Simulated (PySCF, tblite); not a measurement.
# C₄H₇NSi: deprotonation

What do calculations give for the deprotonation of C₄H₇NSi (`C#C[SiH2]/C=N\C`)?

Computed with tblite 0.8.0 and PySCF 2.14.0 and routines of our own; the level stands in each step. Atoms count from 0.

## 1. The starting structure

13 atoms, charge 0, multiplicity 1; geometry from: start built from the parent or by distance geometry.

## 2. Geometry optimisation with GFN2-xTB

Job settings and geometry (Å):

```
{"job": {"kind": "relax", "xc": "GFN2-xTB", "basis": "xTB"}, "charge": 0, "multiplicity": 1}
C      3.641600     0.740300     0.600900
C      2.423100     0.623500     0.657200
Si     0.587100     0.402300     0.800700
C     -0.141900    -0.551300    -0.663600
N     -1.361200    -0.905100    -0.888200
C     -2.442500    -0.515300    -0.004600
H      4.683800     0.870400     0.531800
H      0.254600    -0.251600     2.090400
H     -0.046600     1.752000     0.863200
H      0.623500    -0.888600    -1.355900
H     -3.386500    -0.896600    -0.397600
H     -2.533200     0.567900     0.078300
H     -2.310500    -0.946900     1.016400
```

On the command line:

```sh
$ OMP_NUM_THREADS=1 python redox_run.py task.json out
```

The driver reads the jobs from task.json and runs them one after another.

The log of the run:

```text
step      E/eV     max force
  0    -453.22036    2.349
  1    -453.15857    5.806
  2    -453.29505    1.124
  3    -453.30693    1.177
  4    -453.32567    0.440
  5    -453.34426    0.451
  6    -453.35220    0.366
  7    -453.35710    0.144
  8    -453.35938    0.147
  9    -453.36151    0.171
 10    -453.36287    0.103
 11    -453.36387    0.076
 12    -453.36468    0.092
 13    -453.36554    0.133
 14    -453.36634    0.109
 15    -453.36694    0.056
 16    -453.36736    0.055
 17    -453.36780    0.079
 18    -453.36839    0.106
 19    -453.36907    0.101
 20    -453.36967    0.070
 21    -453.37013    0.060
 22    -453.37053    0.074
 23    -453.37090    0.067
 24    -453.37121    0.060
 25    -453.37148    0.054
 26    -453.37175    0.060
 27    -453.37207    0.071
 28    -453.37239    0.060
 29    -453.37261    0.037
 30    -453.37275    0.030
 31    -453.37285    0.031
 32    -453.37294    0.027
 33    -453.37301    0.022
 34    -453.37306    0.021
 35    -453.37313    0.041
 36    -453.37325    0.061
 37    -453.37340    0.063
 38    -453.37353    0.038
 39    -453.37359    0.020
 40    -453.37363    0.019
 41    -453.37367    0.028
 42    -453.37376    0.043
 43    -453.37389    0.045
 44    -453.37403    0.027
 45    -453.37414    0.031
 46    -453.37425    0.029
 47    -453.37439    0.043
 48    -453.37453    0.042
 49    -453.37463    0.020
 50    -453.37466    0.014
 51    -453.37468    0.012
 52    -453.37469    0.010
 53    -453.37470    0.008
 54    -453.34805    0.824
 55    -453.37081    0.456
 56    -453.38023    0.223
 57    -453.38082    0.175
 58    -453.38127    0.158
 59    -453.38154    0.102
 60    -453.38167    0.026
 61    -453.38172    0.024
 62    -453.38184    0.037
 63    -453.38195    0.040
 64    -453.38209    0.034
 65    -453.38226    0.051
 66    -453.38255    0.078
 67    -453.38312    0.105
 68    -453.38422    0.138
 69    -453.38590    0.161
 70    -453.38811    0.165
 71    -453.39087    0.113
 72    -453.39196    0.171
 73    -453.39419    0.175
 74    -453.39664    0.159
 75    -453.40021    0.154
 76    -453.40087    0.211
 77    -453.40297    0.132
 78    -453.40556    0.179
 79    -453.40843    0.129
 80    -453.41162    0.130
 81    -453.41355    0.091
 82    -453.41512    0.101
 83    -453.41671    0.134
 84    -453.41831    0.174
 85    -453.42045    0.148
 86    -453.42232    0.112
 87    -453.42420    0.143
 88    -453.42585    0.177
 89    -453.42724    0.149
 90    -453.42799    0.065
 91    -453.42840    0.049
 92    -453.42868    0.054
 93    -453.42930    0.096
 94    -453.42982    0.093
 95    -453.43019    0.050
 96    -453.43040    0.039
 97    -453.43060    0.030
 98    -453.43075    0.037
 99    -453.43086    0.023
100    -453.43093    0.022
101    -453.43100    0.024
102    -453.43108    0.031
103    -453.43116    0.025
104    -453.43121    0.015
105    -453.43124    0.013
106    -453.43127    0.019
107    -453.43131    0.022
108    -453.43136    0.015
109    -453.43140    0.012
110    -453.43141    0.010
111    -453.43143    0.009
```

The steps of the relaxation: (not every step is listed) (the energy doesn't fall at every step)

```tsv
step	energy from step 0 (eV)	largest force (eV/Å)
0	0.0000	2.3488
1	0.0618	5.8064
2	-0.0747	1.1244
3	-0.0866	1.1770
4	-0.1053	0.4398
5	-0.1239	0.4506
6	-0.1318	0.3663
7	-0.1367	0.1443
8	-0.1390	0.1470
17	-0.1474	0.0787
26	-0.1514	0.0598
35	-0.1528	0.0410
44	-0.1537	0.0274
53	-0.1543	0.0083
62	-0.1615	0.0370
71	-0.1705	0.1126
80	-0.1913	0.1304
89	-0.2069	0.1491
98	-0.2104	0.0372
106	-0.2109	0.0192
107	-0.2109	0.0223
108	-0.2110	0.0154
109	-0.2110	0.0118
110	-0.2111	0.0103
111	-0.2111	0.0092
```

Close pairs (by a distance rule), those that changed most:

```tsv
bond	before (Å)	after (Å)	change (Å)
C3–N4	1.289	1.258	-0.032
N4–C5	1.450	1.424	-0.026
C5–H12	1.116	1.091	-0.025
Si2–H8	1.492	1.468	-0.024
C0–C1	1.225	1.202	-0.023
Si2–C3	1.893	1.914	+0.020
Si2–H7	1.484	1.469	-0.015
C5–H11	1.090	1.099	+0.009
```

The next job starts from the end point, and lists it.

## 3. Vibrational analysis with GFN2-xTB

Job settings and geometry (Å):

```
{"job": {"kind": "ir", "xc": "GFN2-xTB", "basis": "xTB"}, "charge": 0, "multiplicity": 1}
C      3.537961     0.692930     0.490962
C      2.344964     0.657066     0.634352
Si     0.512733     0.601686     0.861162
C     -0.098440    -0.567628    -0.525137
N     -1.256289    -0.990443    -0.775149
C     -2.380371    -0.619226     0.016302
H      4.581967     0.724363     0.362561
H      0.217898     0.063879     2.195486
H     -0.037789     1.952127     0.690241
H      0.662019    -0.932247    -1.213366
H     -3.116938    -0.155401    -0.641792
H     -2.143011     0.065833     0.842387
H     -2.827683    -1.531352     0.414844
```

The log of the run:

```text
mode    cm-1     km/mol
  1      36.5      0.07
  2      88.9      0.70
  3     144.4      1.57
  4     202.7      0.05
  5     211.3      1.95
  6     269.5     11.12
  7     322.5     28.39
  8     487.4     68.41
  9     508.8      7.87
 10     585.3      2.10
 11     655.3     30.28
 12     680.0     30.27
 13     683.5     41.75
 14     708.9      1.52
 15     731.0    387.16
 16     772.8    243.82
 17     817.4     27.80
 18    1016.8     27.97
 19    1094.3      0.11
 20    1115.5     15.19
 21    1314.0     27.53
 22    1385.3      0.59
 23    1452.2      0.73
 24    1467.1     16.32
 25    1727.1     35.45
 26    2209.2    453.05
 27    2210.7     57.20
 28    2221.6    140.21
 29    2872.7     91.17
 30    2969.6     51.58
 31    2980.3     16.44
 32    2997.8     23.29
 33    3354.5      2.11
ZPE 241.018  H(298)-E 265.907  G(298)-E 155.982 kJ/mol  S 368.69 J/(mol K)
```

Which atoms move in the most intense modes:

```tsv
cm⁻¹	km/mol	atoms
487	68.4	H7 24 %, H8 24 %, Si2 16 %, C3 13 %
731	387.2	Si2 31 %, H7 25 %, H8 24 %
773	243.8	H7 42 %, H8 41 %, Si2 11 %
2209	453.1	H7 57 %, H8 37 %
2211	57.2	C1 54 %, C0 33 %
2222	140.2	H8 56 %, H7 40 %
2873	91.2	H11 94 %
2970	51.6	H9 93 %
```

## 4. Optimising the geometry at PBE0-D3(BJ)/def2-SVP

The job, as its differences from that of step 3:

```diff
@@ -1,2 +1,2 @@
-{"job": {"kind": "ir", "xc": "GFN2-xTB", "basis": "xTB"}, "charge": 0, "multiplicity": 1}
+{"job": {"xc": "PBE0", "basis": "def2-SVP", "d3": "d3bj", "grid": 1, "kind": "geom"}, "charge": 0, "multiplicity": 1}
 C      3.537961     0.692930     0.490962
```

The log of the run:

```text
step   0  E = -500.16145670  max force = 0.035187
step   1  E = -500.16415083  max force = 0.003005
step   2  E = -500.16425191  max force = 0.001629
step   3  E = -500.16428135  max force = 0.000401
step   4  E = -500.16428658  max force = 0.000213
optimisation converged
```

Run time: 40 s. Hardware: 1 thread of Intel Xeon at 2.70GHz, shared host.

The steps of the relaxation:

```tsv
step	energy from step 0 (eV)	largest force component (eV/Å)
0	0.0000	1.8094
1	-0.0733	0.1545
2	-0.0761	0.0838
3	-0.0769	0.0206
4	-0.0770	0.0110
```

Close pairs (by a distance rule), those that changed most:

```tsv
bond	before (Å)	after (Å)	change (Å)
Si2–H8	1.468	1.494	+0.025
Si2–H7	1.469	1.494	+0.025
C0–H6	1.052	1.076	+0.023
C3–H9	1.089	1.105	+0.017
C0–C1	1.202	1.217	+0.015
C1–Si2	1.847	1.833	-0.014
C5–H12	1.091	1.102	+0.011
C5–H11	1.099	1.110	+0.011
```

The final coordinates are the input of the step that follows.

```tsv
at the end point	value
rotational constants (GHz, main isotopes)	9.864, 1.291, 1.166
dipole moment (D)	0.95
```

## 5. Single point (C4H7NSi): M06-2X/ma-def2-SVP

Geometry: PBE0-D3(BJ)/def2-SVP.

Job settings and geometry (Å):

```
{"job": {"kind": "sp", "xc": "M06-2X", "basis": "ma-def2-SVP", "grid": 3}, "charge": 0, "multiplicity": 1}
C      3.524809     0.766957     0.528293
C      2.317835     0.702714     0.669077
Si     0.498549     0.552860     0.834613
C     -0.075340    -0.630255    -0.557396
N     -1.249848    -1.037070    -0.810980
C     -2.351726    -0.608979    -0.002003
H      4.592093     0.825252     0.407722
H      0.175177     0.014614     2.189769
H     -0.119205     1.906072     0.699702
H      0.725738    -1.001156    -1.222339
H     -3.102393    -0.119180    -0.643153
H     -2.093190     0.085227     0.824585
H     -2.846354    -1.493483     0.431261
```

The log of the run:

```text
coarse grid: 49560 points
cycle   1  E = -500.3893754815  dE =  6.083e-01  |g| = 3.363e-01  |ddm| = 4.124e+00
cycle   2  E = -500.4004753085  dE = -1.110e-02  |g| = 3.132e-01  |ddm| = 1.146e+00
cycle   3  E = -500.4225396448  dE = -2.206e-02  |g| = 9.516e-02  |ddm| = 4.931e-01
cycle   4  E = -500.4245037998  dE = -1.964e-03  |g| = 2.897e-02  |ddm| = 1.004e-01
cycle   5  E = -500.4247286209  dE = -2.248e-04  |g| = 4.114e-03  |ddm| = 4.774e-02
cycle   6  E = -500.4247341165  dE = -5.496e-06  |g| = 2.383e-03  |ddm| = 9.968e-03
final grid: 158216 points
cycle   7  E = -500.4243144178  dE = -1.135e-06  |g| = 4.286e-03  |ddm| = 1.638e-02
cycle   8  E = -500.4243056810  dE =  8.737e-06  |g| = 7.255e-03  |ddm| = 9.427e-03
cycle   9  E = -500.4243190626  dE = -1.338e-05  |g| = 4.318e-04  |ddm| = 6.040e-03
cycle  10  E = -500.4243191122  dE = -4.962e-08  |g| = 8.765e-05  |ddm| = 5.887e-04
cycle  11  E = -500.4243191137  dE = -1.543e-09  |g| = 7.216e-05  |ddm| = 1.752e-04
converged SCF energy = -500.4243191137
```

Run time: 19 s. Hardware: 1 thread of Intel Xeon at 2.70GHz, shared host.

## 6. Optimising the geometry with GFN2-xTB

This step treats C₄H₆NSi−, `C#C[SiH2][CH-]N=C`.

Job settings and geometry (Å):

```
{"job": {"kind": "relax", "xc": "GFN2-xTB", "basis": "xTB"}, "charge": -1, "multiplicity": 1}
C      3.541100     0.760800     0.523000
C      2.307100     0.711400     0.646100
Si     0.516000     0.545200     0.837800
C     -0.077800    -0.615600    -0.578000
N     -1.253100    -1.040900    -0.799600
C     -2.362700    -0.610700    -0.010800
H      4.592500     0.831100     0.396700
H      0.186600     0.023600     2.194800
H     -0.110200     1.899200     0.698500
H      0.716400    -1.003800    -1.217000
H     -2.100100     0.081300     0.817700
H     -2.854800    -1.500200     0.431100
```

The log of the run:

```text
step      E/eV     max force
  0    -443.17390    4.638
  1    -443.16593   11.267
  2    -443.55370    2.976
  3    -443.66179    1.392
  4    -443.73684    0.935
  5    -443.86823    1.617
  6    -443.96418    1.663
  7    -444.06196    1.085
  8    -444.08907    0.409
  9    -444.09886    0.370
 10    -444.10851    0.241
 11    -444.11742    0.313
 12    -444.12777    0.305
 13    -444.13842    0.293
 14    -444.14630    0.318
 15    -444.15241    0.287
 16    -444.15937    0.303
 17    -444.16583    0.253
 18    -444.17060    0.189
 19    -444.17402    0.182
 20    -444.17718    0.199
 21    -444.18146    0.248
 22    -444.18666    0.206
 23    -444.19057    0.160
 24    -444.19332    0.222
 25    -444.19552    0.141
 26    -444.19738    0.119
 27    -444.19911    0.098
 28    -444.20043    0.075
 29    -444.20127    0.098
 30    -444.20202    0.096
 31    -444.20265    0.064
 32    -444.20301    0.034
 33    -444.20314    0.024
 34    -444.20319    0.018
 35    -444.20325    0.023
 36    -444.20332    0.022
 37    -444.20338    0.020
 38    -444.20342    0.019
 39    -444.20346    0.019
 40    -444.20352    0.020
 41    -444.20362    0.036
 42    -444.20378    0.050
 43    -444.20396    0.046
 44    -444.20409    0.027
 45    -444.20418    0.029
 46    -444.20428    0.034
 47    -444.20444    0.058
 48    -444.20467    0.070
 49    -444.20489    0.052
 50    -444.20502    0.027
 51    -444.20509    0.023
 52    -444.20515    0.026
 53    -444.20523    0.034
 54    -444.20533    0.027
 55    -444.20541    0.030
 56    -444.20550    0.029
 57    -444.20560    0.039
 58    -444.20577    0.054
 59    -444.20599    0.050
 60    -444.20618    0.027
 61    -444.20628    0.021
 62    -444.20635    0.024
 63    -444.20644    0.034
 64    -444.20658    0.037
 65    -444.20676    0.033
 66    -444.20688    0.027
 67    -444.20694    0.013
 68    -444.20696    0.013
 69    -444.20698    0.014
 70    -444.20702    0.015
 71    -444.20706    0.015
 72    -444.20708    0.010
 73    -444.20709    0.006
```

Relaxation path: (not every step is listed) (the energy doesn't fall at every step)

```tsv
step	energy from step 0 (eV)	largest force (eV/Å)
0	0.0000	4.6384
1	0.0080	11.2671
2	-0.3798	2.9756
3	-0.4879	1.3919
4	-0.5629	0.9347
5	-0.6943	1.6169
6	-0.7903	1.6633
7	-0.8881	1.0849
8	-0.9152	0.4095
14	-0.9724	0.3184
20	-1.0033	0.1987
26	-1.0235	0.1186
32	-1.0291	0.0340
38	-1.0295	0.0190
44	-1.0302	0.0274
50	-1.0311	0.0269
56	-1.0316	0.0294
62	-1.0324	0.0238
68	-1.0331	0.0135
69	-1.0331	0.0139
70	-1.0331	0.0154
71	-1.0332	0.0148
72	-1.0332	0.0099
73	-1.0332	0.0060
```

Close pairs (by a distance rule), those that changed most:

```tsv
bond	before (Å)	after (Å)	change (Å)
N4–C5	1.428	1.286	-0.142
Si2–C3	1.925	1.825	-0.100
C3–N4	1.269	1.335	+0.066
C1–Si2	1.809	1.865	+0.056
C0–C1	1.241	1.201	-0.040
C5–H11	1.108	1.084	-0.024
Si2–H7	1.491	1.505	+0.014
C5–H10	1.111	1.100	-0.010
```

The end geometry stands in the next job.

## 7. Vibrational analysis with GFN2-xTB

Job settings and geometry (Å):

```
{"job": {"kind": "ir", "xc": "GFN2-xTB", "basis": "xTB"}, "charge": -1, "multiplicity": 1}
C      3.563202     0.846924     0.441837
C      2.378989     0.722218     0.599867
Si     0.541140     0.510325     0.837624
C     -0.031425    -0.678671    -0.422839
N     -1.268689    -1.138756    -0.621667
C     -2.297318    -0.802413     0.072979
H      4.603989     0.951841     0.295113
H      0.427094     0.171295     2.299482
H      0.032014     1.927195     0.826240
H      0.690219    -1.092392    -1.127747
H     -2.281735    -0.094350     0.915276
H     -3.256544    -1.241834    -0.175914
```

The log of the run:

```text
mode    cm-1     km/mol
  1      57.8      0.09
  2      89.2      0.92
  3     196.5      1.69
  4     202.5      0.81
  5     258.3      7.56
  6     278.7      0.10
  7     365.0     35.32
  8     518.5    101.55
  9     520.8     11.50
 10     598.1     10.53
 11     624.8      4.37
 12     644.7     23.42
 13     649.9     36.94
 14     678.1      0.17
 15     706.6      0.97
 16     755.3    362.40
 17     845.7     31.94
 18     899.0    343.45
 19    1111.3     43.69
 20    1192.5      3.21
 21    1347.7     55.37
 22    1453.7    131.38
 23    1588.0    242.78
 24    1803.6    771.16
 25    1898.5    411.86
 26    2210.4      5.85
 27    2768.4    275.97
 28    2913.0    168.76
 29    2986.8    248.75
 30    3282.4     97.39
ZPE 200.049  H(298)-E 224.328  G(298)-E 116.434 kJ/mol  S 361.88 J/(mol K)
```

Which atoms move in the most intense modes:

```tsv
cm⁻¹	km/mol	atoms
755	362.4	H8 34 %, H7 33 %, Si2 19 %
899	343.4	H7 45 %, H8 45 %
1588	242.8	N4 50 %, C5 41 %
1804	771.2	H8 51 %, H7 46 %
1898	411.9	H7 51 %, H8 46 %
2768	276.0	H10 93 %
2913	168.8	H9 93 %
2987	248.8	H11 92 %
```

## 8. Geometry optimisation at PBE0-D3(BJ)/def2-SVP

This step treats C4H6NSi−, `C#C[SiH2][CH-]N=C`.

The job, as its differences from that of step 7:

```diff
@@ -1,2 +1,2 @@
-{"job": {"kind": "ir", "xc": "GFN2-xTB", "basis": "xTB"}, "charge": -1, "multiplicity": 1}
+{"job": {"xc": "PBE0", "basis": "def2-SVP", "d3": "d3bj", "grid": 1, "kind": "geom"}, "charge": -1, "multiplicity": 1}
 C      3.563202     0.846924     0.441837
```

The log of the run:

```text
step   0  E = -499.56199755  max force = 0.037663
step   1  E = -499.56489345  max force = 0.002793
step   2  E = -499.56493782  max force = 0.000866
step   3  E = -499.56495157  max force = 0.000427
optimisation converged
```

It took 26 s on 1 thread of Intel Xeon at 2.70GHz, shared host.

Relaxation path:

```tsv
step	energy from step 0 (eV)	largest force component (eV/Å)
0	0.0000	1.9367
1	-0.0788	0.1436
2	-0.0800	0.0445
3	-0.0804	0.0220
```

Distances of close pairs at the start and the end, largest changes first:

```tsv
bond	before (Å)	after (Å)	change (Å)
C0–C1	1.201	1.221	+0.020
Si2–H7	1.505	1.522	+0.017
C0–H6	1.056	1.074	+0.017
Si2–H8	1.506	1.523	+0.017
C5–H11	1.084	1.100	+0.016
C5–H10	1.100	1.112	+0.012
C3–N4	1.335	1.346	+0.011
Si2–C3	1.825	1.814	-0.011
```

The next job starts from the end point, and lists it.

```tsv
at the end point	value
point group (found at 0.08 Å tolerance)	Cs
rotational constants (GHz, main isotopes)	11.535, 1.284, 1.170
```

## 9. Single point (C4H6NSi−, C#C[SiH2][CH-]N=C): M06-2X/ma-def2-SVP

Geometry: PBE0-D3(BJ)/def2-SVP.

Job settings and geometry (Å):

```
{"job": {"kind": "sp", "xc": "M06-2X", "basis": "ma-def2-SVP", "grid": 3}, "charge": -1, "multiplicity": 1}
C      3.593778     0.865681     0.443733
C      2.390709     0.727221     0.599275
Si     0.547734     0.482907     0.805113
C     -0.021981    -0.702618    -0.444344
N     -1.284979    -1.137754    -0.609223
C     -2.313043    -0.786649     0.096179
H      4.651578     0.981579     0.300525
H      0.383617     0.135188     2.278217
H     -0.014573     1.897813     0.793139
H      0.737392    -1.101112    -1.132520
H     -2.264398    -0.064672     0.941150
H     -3.302130    -1.210906    -0.130174
```

The log of the run:

```text
coarse grid: 47088 points
cycle   1  E = -499.7734220174  dE =  6.167e-01  |g| = 4.229e-01  |ddm| = 4.129e+00
cycle   2  E = -499.7684115969  dE =  5.010e-03  |g| = 4.952e-01  |ddm| = 1.413e+00
cycle   3  E = -499.8354024840  dE = -6.699e-02  |g| = 9.482e-02  |ddm| = 7.462e-01
cycle   4  E = -499.8372273335  dE = -1.825e-03  |g| = 4.625e-02  |ddm| = 1.392e-01
cycle   5  E = -499.8377603578  dE = -5.330e-04  |g| = 1.415e-02  |ddm| = 6.200e-02
cycle   6  E = -499.8378087842  dE = -4.843e-05  |g| = 5.230e-03  |ddm| = 2.013e-02
cycle   7  E = -499.8378157868  dE = -7.003e-06  |g| = 1.317e-03  |ddm| = 5.876e-03
final grid: 148408 points
cycle   8  E = -499.8374749322  dE = -3.065e-06  |g| = 1.560e-03  |ddm| = 1.821e-02
cycle   9  E = -499.8374743233  dE =  6.089e-07  |g| = 2.246e-03  |ddm| = 4.295e-03
cycle  10  E = -499.8374756224  dE = -1.299e-06  |g| = 1.609e-04  |ddm| = 2.365e-03
cycle  11  E = -499.8374756287  dE = -6.319e-09  |g| = 9.516e-05  |ddm| = 3.090e-04
converged SCF energy = -499.8374756287
```

It took 16 s on 1 thread of Intel Xeon at 2.70GHz, shared host.

## 10. Single point (C₄H₇NSi): M06-2X/ma-def2-SVP in ethanol

Geometry: PBE0-D3(BJ)/def2-SVP.

Job settings and geometry (Å):

```
{"job": {"kind": "sp", "xc": "M06-2X", "basis": "ma-def2-SVP", "grid": 3, "solvent": "ethanol"}, "charge": 0, "multiplicity": 1}
C      3.524809     0.766957     0.528293
C      2.317835     0.702714     0.669077
Si     0.498549     0.552860     0.834613
C     -0.075340    -0.630255    -0.557396
N     -1.249848    -1.037070    -0.810980
C     -2.351726    -0.608979    -0.002003
H      4.592093     0.825252     0.407722
H      0.175177     0.014614     2.189769
H     -0.119205     1.906072     0.699702
H      0.725738    -1.001156    -1.222339
H     -3.102393    -0.119180    -0.643153
H     -2.093190     0.085227     0.824585
H     -2.846354    -1.493483     0.431261
```

The log of the run:

```text
final grid: 158216 points
cycle   1  E = -500.4326894793  dE = -8.460e-04  |g| = 2.328e-02  |ddm| = 3.707e-01
cycle   2  E = -500.4326488532  dE =  4.063e-05  |g| = 2.971e-02  |ddm| = 7.876e-02
cycle   3  E = -500.4328472878  dE = -1.984e-04  |g| = 3.089e-03  |ddm| = 2.930e-02
cycle   4  E = -500.4328503943  dE = -3.106e-06  |g| = 1.247e-03  |ddm| = 8.918e-03
cycle   5  E = -500.4328510530  dE = -6.587e-07  |g| = 3.350e-04  |ddm| = 3.835e-03
cycle   6  E = -500.4328510827  dE = -2.969e-08  |g| = 1.773e-04  |ddm| = 6.709e-04
cycle   7  E = -500.4328510905  dE = -7.821e-09  |g| = 4.207e-05  |ddm| = 2.101e-04
converged SCF energy = -500.4328510905
```

Wall time 20 s (1 thread of Intel Xeon at 2.70GHz, shared host).

## 11. Single point (C4H6NSi−, C#C[SiH2][CH-]N=C): M06-2X/ma-def2-SVP in ethanol

Geometry: PBE0-D3(BJ)/def2-SVP.

Job settings and geometry (Å):

```
{"job": {"kind": "sp", "xc": "M06-2X", "basis": "ma-def2-SVP", "grid": 3, "solvent": "ethanol"}, "charge": -1, "multiplicity": 1}
C      3.593778     0.865681     0.443733
C      2.390709     0.727221     0.599275
Si     0.547734     0.482907     0.805113
C     -0.021981    -0.702618    -0.444344
N     -1.284979    -1.137754    -0.609223
C     -2.313043    -0.786649     0.096179
H      4.651578     0.981579     0.300525
H      0.383617     0.135188     2.278217
H     -0.014573     1.897813     0.793139
H      0.737392    -1.101112    -1.132520
H     -2.264398    -0.064672     0.941150
H     -3.302130    -1.210906    -0.130174
```

The log of the run:

```text
final grid: 148408 points
cycle   1  E = -499.9202282279  dE = -2.625e-03  |g| = 6.133e-02  |ddm| = 4.748e-01
cycle   2  E = -499.9194499823  dE =  7.782e-04  |g| = 8.427e-02  |ddm| = 1.652e-01
cycle   3  E = -499.9212662510  dE = -1.816e-03  |g| = 8.054e-03  |ddm| = 7.701e-02
cycle   4  E = -499.9212837191  dE = -1.747e-05  |g| = 3.565e-03  |ddm| = 1.541e-02
cycle   5  E = -499.9212882133  dE = -4.494e-06  |g| = 1.387e-03  |ddm| = 9.286e-03
cycle   6  E = -499.9212887213  dE = -5.080e-07  |g| = 2.836e-04  |ddm| = 2.330e-03
cycle   7  E = -499.9212887498  dE = -2.848e-08  |g| = 7.420e-05  |ddm| = 7.173e-04
cycle   8  E = -499.9212887523  dE = -2.502e-09  |g| = 3.899e-05  |ddm| = 2.587e-04
converged SCF energy = -499.9212887523
```

It took 20 s on 1 thread of Intel Xeon at 2.70GHz, shared host.

(Part 1 of 3 ends here.)
